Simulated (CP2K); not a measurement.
# CH7B2GaO (SMILES B[B]([GaH2])OC): PM6, part 2 of 2

CP2K 2026.2. Earlier steps stand in the parts before.

## (3) The doublet cation, same level

File qs.inp:

```
&GLOBAL
 PROJECT qs
 RUN_TYPE ENERGY
 PRINT_LEVEL MEDIUM
&END
&FORCE_EVAL
 METHOD QUICKSTEP
 &DFT
  CHARGE 1
  MULTIPLICITY 2
  SPIN_POLARIZED T
  &QS
   METHOD PM6
   EPS_DEFAULT 1.0E-10
   &SE
    &COULOMB
     CUTOFF [angstrom] 50
     RC_RANGE [angstrom] 0
    &END
    &EXCHANGE
     CUTOFF [angstrom] 50
     RC_RANGE [angstrom] 0
    &END
   &END
  &END
  &POISSON
   PERIODIC NONE
   POISSON_SOLVER ANALYTIC
  &END
  &SCF
   SCF_GUESS ATOMIC
   EPS_SCF 1.0E-07
   MAX_SCF 30
   &OT
    MINIMIZER DIIS
    PRECONDITIONER FULL_SINGLE_INVERSE
   &END
   &OUTER_SCF
    EPS_SCF 1.0E-07
    MAX_SCF 5
   &END
  &END
  &PRINT
   &MOMENTS
    PERIODIC F
    REFERENCE COM
    MAX_MOMENT 1
   &END
   &MO_CUBES
    NLUMO 3
    NHOMO -1
    WRITE_CUBE F
   &END
   &HIRSHFELD OFF
   &END
  &END
 &END
 &SUBSYS
  &CELL
   ABC 12.3 12 14.4
   PERIODIC NONE
  &END
  &COORD
   B     -1.147730     1.274100     0.936180
   B     -0.341490     0.615050    -0.216230
   Ga    -0.250250    -0.550310     1.946580
   O      0.407080    -0.229270    -0.814020
   C      0.934740    -0.404840    -2.104340
   H     -0.707370     2.199440     1.531550
   H     -2.320430     1.130020     1.029790
   H      0.671990    -1.816650     1.434360
   H     -0.483990    -0.839220     3.558700
   H      2.013910    -0.239370    -2.068010
   H      0.480560     0.292470    -2.812990
   H      0.742990    -1.431440    -2.421570
  &END
  &TOPOLOGY
   &CENTER_COORDINATES
   &END
  &END
 &END
&END
```

Run with:

```
$ OMP_NUM_THREADS=1 cp2k.psmp qs.inp > qs.out
```

The log of the run:

```text
CP2K| version string:                                       CP2K version 2026.2
 CP2K| Input file name                                                    qs.inp

 GLOBAL| Basis set file name                                           BASIS_SET
 GLOBAL| Potential file name                                           POTENTIAL
 GLOBAL| Coordinate file name                                      __STD_INPUT__
 GLOBAL| Method name                                                        CP2K
 GLOBAL| Project name                                                         qs
 GLOBAL| Run type                                                         ENERGY
 GLOBAL| FFT library                                                       FFTW3
 GLOBAL| Diagonalization library                                       ScaLAPACK
 GLOBAL| Global print level                                               MEDIUM
 GLOBAL| Total number of message passing processes                             1
 GLOBAL| Number of threads for this process                                    1
 GLOBAL| CPU model name           Intel(R) Xeon(R) Platinum 8259CL CPU @ 2.50GHz

 CELL| Volume [angstrom^3]:                                          2125.440000
 CELL| Vector a [angstrom]:      12.300     0.000     0.000   |a| =    12.300000
 CELL| Vector b [angstrom]:       0.000    12.000     0.000   |b| =    12.000000
 CELL| Vector c [angstrom]:       0.000     0.000    14.400   |c| =    14.400000
 CELL| Angle (b,c), alpha [degree]:                                    90.000000
 CELL| Angle (a,c), beta  [degree]:                                    90.000000
 CELL| Angle (a,b), gamma [degree]:                                    90.000000
 CELL| Numerically orthorhombic:                                             YES
 CELL| Periodicity                                                          NONE

 GENERATE|  Preliminary Number of Bonds generated:                             0
 GENERATE|  Achieved consistency in connectivity generation.

                                   2008 - 2015

 SEMIEMPIRICAL|                             Coulomb Integral cutoff/taper values
 SEMIEMPIRICAL| Cutoff [a.u.]                                             94.486
 SEMIEMPIRICAL| Taper  [a.u.]                                             94.486
 SEMIEMPIRICAL| Range  [a.u.]                                              0.000

 SEMIEMPIRICAL|                            Exchange Integral cutoff/taper values
 SEMIEMPIRICAL| Cutoff [a.u.]                                             94.486
 SEMIEMPIRICAL| Taper  [a.u.]                                             94.486
 SEMIEMPIRICAL| Range  [a.u.]                                              0.000

 ATOMIC KIND INFORMATION

  1. Atomic kind: B                                     Number of atoms:       2

     Orbital Basis Set                                              Boron_STO-6G

       Number of orbital shell sets:                                           2
       Number of orbital shells:                                               2
       Number of primitive Cartesian functions:                               12
       Number of Cartesian basis functions:                                    4
       Number of spherical basis functions:                                    4
       Norm type:                                                              2

     AE Potential information for                                          Boron
       Gaussian exponent of the core charge distribution:               2.974420
       Electronic configuration (s p d ...):                       2   1   0   0

  2. Atomic kind: Ga                                    Number of atoms:       1

     Orbital Basis Set                                            Gallium_STO-6G

       Number of orbital shell sets:                                           2
       Number of orbital shells:                                               2
       Number of primitive Cartesian functions:                               12
       Number of Cartesian basis functions:                                    4
       Number of spherical basis functions:                                    4
       Norm type:                                                              2

     AE Potential information for                                        Gallium
       Gaussian exponent of the core charge distribution:               1.259763
       Electronic configuration (s p d ...):                       2   1   0   0

  3. Atomic kind: O                                     Number of atoms:       1

     Orbital Basis Set                                             Oxygen_STO-6G

       Number of orbital shell sets:                                           2
       Number of orbital shells:                                               2
       Number of primitive Cartesian functions:                               12
       Number of Cartesian basis functions:                                    4
       Number of spherical basis functions:                                    4
       Norm type:                                                              2

     AE Potential information for                                         Oxygen
       Gaussian exponent of the core charge distribution:               3.753049
       Electronic configuration (s p d ...):                       2   4   0   0

  4. Atomic kind: C                                     Number of atoms:       1

     Orbital Basis Set                                             Carbon_STO-6G

[... 114 lines left out ...]
  Step     Update method      Time    Convergence         Total energy    Change
[... 14 lines left out ...]
  Total energy [eV]:                                         -667.45483071683964
[... 1 line left out ...]
  Atomic reference energy [eV]:                               677.73122747728519
  Heat of formation [kcal/mol]:                               236.97935780965801

  outer SCF iter =    1 RMS gradient =   0.95E-02 energy =        -24.5285147656

  ----------------------------------- OT ---------------------------------------
  Minimizer      : DIIS                : direct inversion
                                         in the iterative subspace
                                         using   7 DIIS vectors
                                         safer DIIS on
  Preconditioner : FULL_SINGLE_INVERSE : inversion of
                                         H + eS - 2*(Sc)(c^T*H*c+const)(Sc)^T
  Precond_solver : DEFAULT
  stepsize       :    0.08000000                  energy_gap     :    0.08000000
  eps_taylor     :   0.10000E-15                  max_taylor     :             4
  ----------------------------------- OT ---------------------------------------

  Step     Update method      Time    Convergence         Total energy    Change
  ------------------------------------------------------------------------------
     1 OT DIIS     0.80E-01    0.1     0.01540132       -24.5356975632 -7.18E-03
     2 OT DIIS     0.80E-01    0.1     0.01429445       -24.5480260774 -1.23E-02
     3 OT DIIS     0.80E-01    0.0     0.00980758       -24.6006004872 -5.26E-02
[... 26 lines of this table left out ...]
    30 OT DIIS     0.80E-01    0.0     0.00000406       -24.6530222623 -3.06E-09

  Leaving inner SCF loop after reaching    30 steps.

  Core-core repulsion energy [eV]:                           1552.79390332249295
  Core Hamiltonian energy [eV]:                             -1040.67129288120441
  Two-electron integral energy [eV]:                        -2365.93092488742650
  Electronic energy [eV]:                                   -2223.63675532491743

  Total energy [eV]:                                         -670.84285200242448

  Atomic reference energy [eV]:                               677.73122747728519
  Heat of formation [kcal/mol]:                               158.84972470773931

  outer SCF iter =    2 RMS gradient =   0.41E-05 energy =        -24.6530222623

  ----------------------------------- OT ---------------------------------------
  Minimizer      : DIIS                : direct inversion
                                         in the iterative subspace
                                         using   7 DIIS vectors
                                         safer DIIS on
  Preconditioner : FULL_SINGLE_INVERSE : inversion of
                                         H + eS - 2*(Sc)(c^T*H*c+const)(Sc)^T
  Precond_solver : DEFAULT
  stepsize       :    0.08000000                  energy_gap     :    0.08000000
  eps_taylor     :   0.10000E-15                  max_taylor     :             4
  ----------------------------------- OT ---------------------------------------

  Step     Update method      Time    Convergence         Total energy    Change
  ------------------------------------------------------------------------------
     1 OT DIIS     0.80E-01    0.1     0.00000265       -24.6530222657 -3.46E-09
     2 OT DIIS     0.80E-01    0.0     0.00000249       -24.6530222661 -3.68E-10
     3 OT DIIS     0.80E-01    0.0     0.00000147       -24.6530222686 -2.47E-09
[... 7 lines of this table left out ...]
    11 OT DIIS     0.80E-01    0.0     0.00000010       -24.6530222700 -4.74E-12

  *** SCF run converged in    11 steps ***

  Core-core repulsion energy [eV]:                           1552.79390332249295
  Core Hamiltonian energy [eV]:                             -1040.67210190725450
  Two-electron integral energy [eV]:                        -2365.92930725881070
  Electronic energy [eV]:                                   -2223.63675553666008

  Total energy [eV]:                                         -670.84285221416690

  Atomic reference energy [eV]:                               677.73122747728519
  Heat of formation [kcal/mol]:                               158.84971982484467

  outer SCF iter =    3 RMS gradient =   0.97E-07 energy =        -24.6530222700
  outer SCF loop converged in   3 iterations or   71 steps

 POPULATION ANALYSIS

 # Atom  Element  Kind  Atomic population (alpha,beta)   Net charge  Spin moment
      1     B        1           1.661564     1.399261    -0.060826     0.262303
      2     B        1           1.285815     1.156434     0.557751     0.129381
      3     Ga       2           1.794660     1.404384    -0.199044     0.390276
[... 8 lines of this table left out ...]
     12     H        5           0.404590     0.404402     0.191009     0.000188
 # Total charge and spin        13.000000    12.000000     1.000000

 SE_DIPOLE| Dipole type                                             non-periodic
 SE_DIPOLE| Moment [a.u.]          -0.31088916      -0.34934784       1.70066936
 SE_DIPOLE| Moment [Debye]         -0.79020135      -0.88795355       4.32266993
 SE_DIPOLE| Derivative [a.u.]       0.00000000       0.00000000       0.00000000

 *** WARNING in qs_scf_post_se.F:140 :: Printing of MO cube files not ***
 *** implemented for Semi-Empirical method.                           ***

 ENERGY| Total FORCE_EVAL ( QS ) energy [hartree]            -24.653022270035500

 MEMORY| Estimated peak process memory [MiB]                                 188

 -------------------------------------------------------------------------------
 ----                             MULTIGRID INFO                            ----
 -------------------------------------------------------------------------------
 total grid count     :          2970              cutoff [a.u.]            1.00

 -------------------------------------------------------------------------------
 -                                                                             -
 -                                T I M I N G                                  -
 -                                                                             -
 -------------------------------------------------------------------------------
 SUBROUTINE                       CALLS  ASD         SELF TIME        TOTAL TIME
                                MAXIMUM       AVERAGE  MAXIMUM  AVERAGE  MAXIMUM
 CP2K                                 1  1.0    0.007    0.007    2.241    2.241
 qs_energies                          1  2.0    0.000    0.000    2.224    2.224
 scf_env_do_scf                       1  3.0    0.000    0.000    2.214    2.214
 scf_env_do_scf_inner_loop           71  4.0    0.006    0.006    2.121    2.121
 qs_scf_new_mos                      71  5.0    0.001    0.001    1.944    1.944
 qs_scf_loop_do_ot                   71  6.0    0.001    0.001    1.943    1.943
 ot_scf_mini                         71  7.0    0.002    0.002    1.852    1.852
 dbcsr_multiply_generic            2822 10.2    0.103    0.103    1.697    1.697
 ot_mini                             71  8.0    0.001    0.001    1.220    1.220
 qs_ot_get_derivative               142  9.0    0.002    0.002    1.032    1.032
 make_m2s                          5644 11.2    0.055    0.055    0.839    0.839
 qs_ot_get_derivative_diag          114 10.0    0.004    0.004    0.701    0.701
 make_images                       5644 12.2    0.113    0.113    0.520    0.520
 qs_ot_get_p                        148  7.9    0.001    0.001    0.459    0.459
 multiply_cannon                   2822 11.2    0.195    0.195    0.386    0.386
 -------------------------------------------------------------------------------

 -------------------------------------------------------------------------------
```

Wall time 3.6 s (1 thread of Intel Xeon Platinum 8259CL at 2.50GHz (Skylake/Cascade Lake), shared host); peak memory 0.19 GiB.

## (4) Outcome

The summary covers parts 1 to 2.

At PM6:

```
                                          quantity           value
                    singlet CH7B2GaO: total energy    -24.97302 Eh
                   singlet CH7B2GaO: dipole moment          5.36 D
                     singlet CH7B2GaO: HOMO energy        -8.89 eV
               singlet CH7B2GaO: heat of formation  -42.0 kcal/mol
                      doublet cation: total energy    -24.65302 Eh
                 doublet cation: heat of formation  158.8 kcal/mol
vertical ionisation energy (to the doublet cation)        8.708 eV
```

**Reading.** The vertical ionisation energy comes to 8.71 eV (201 kcal/mol).
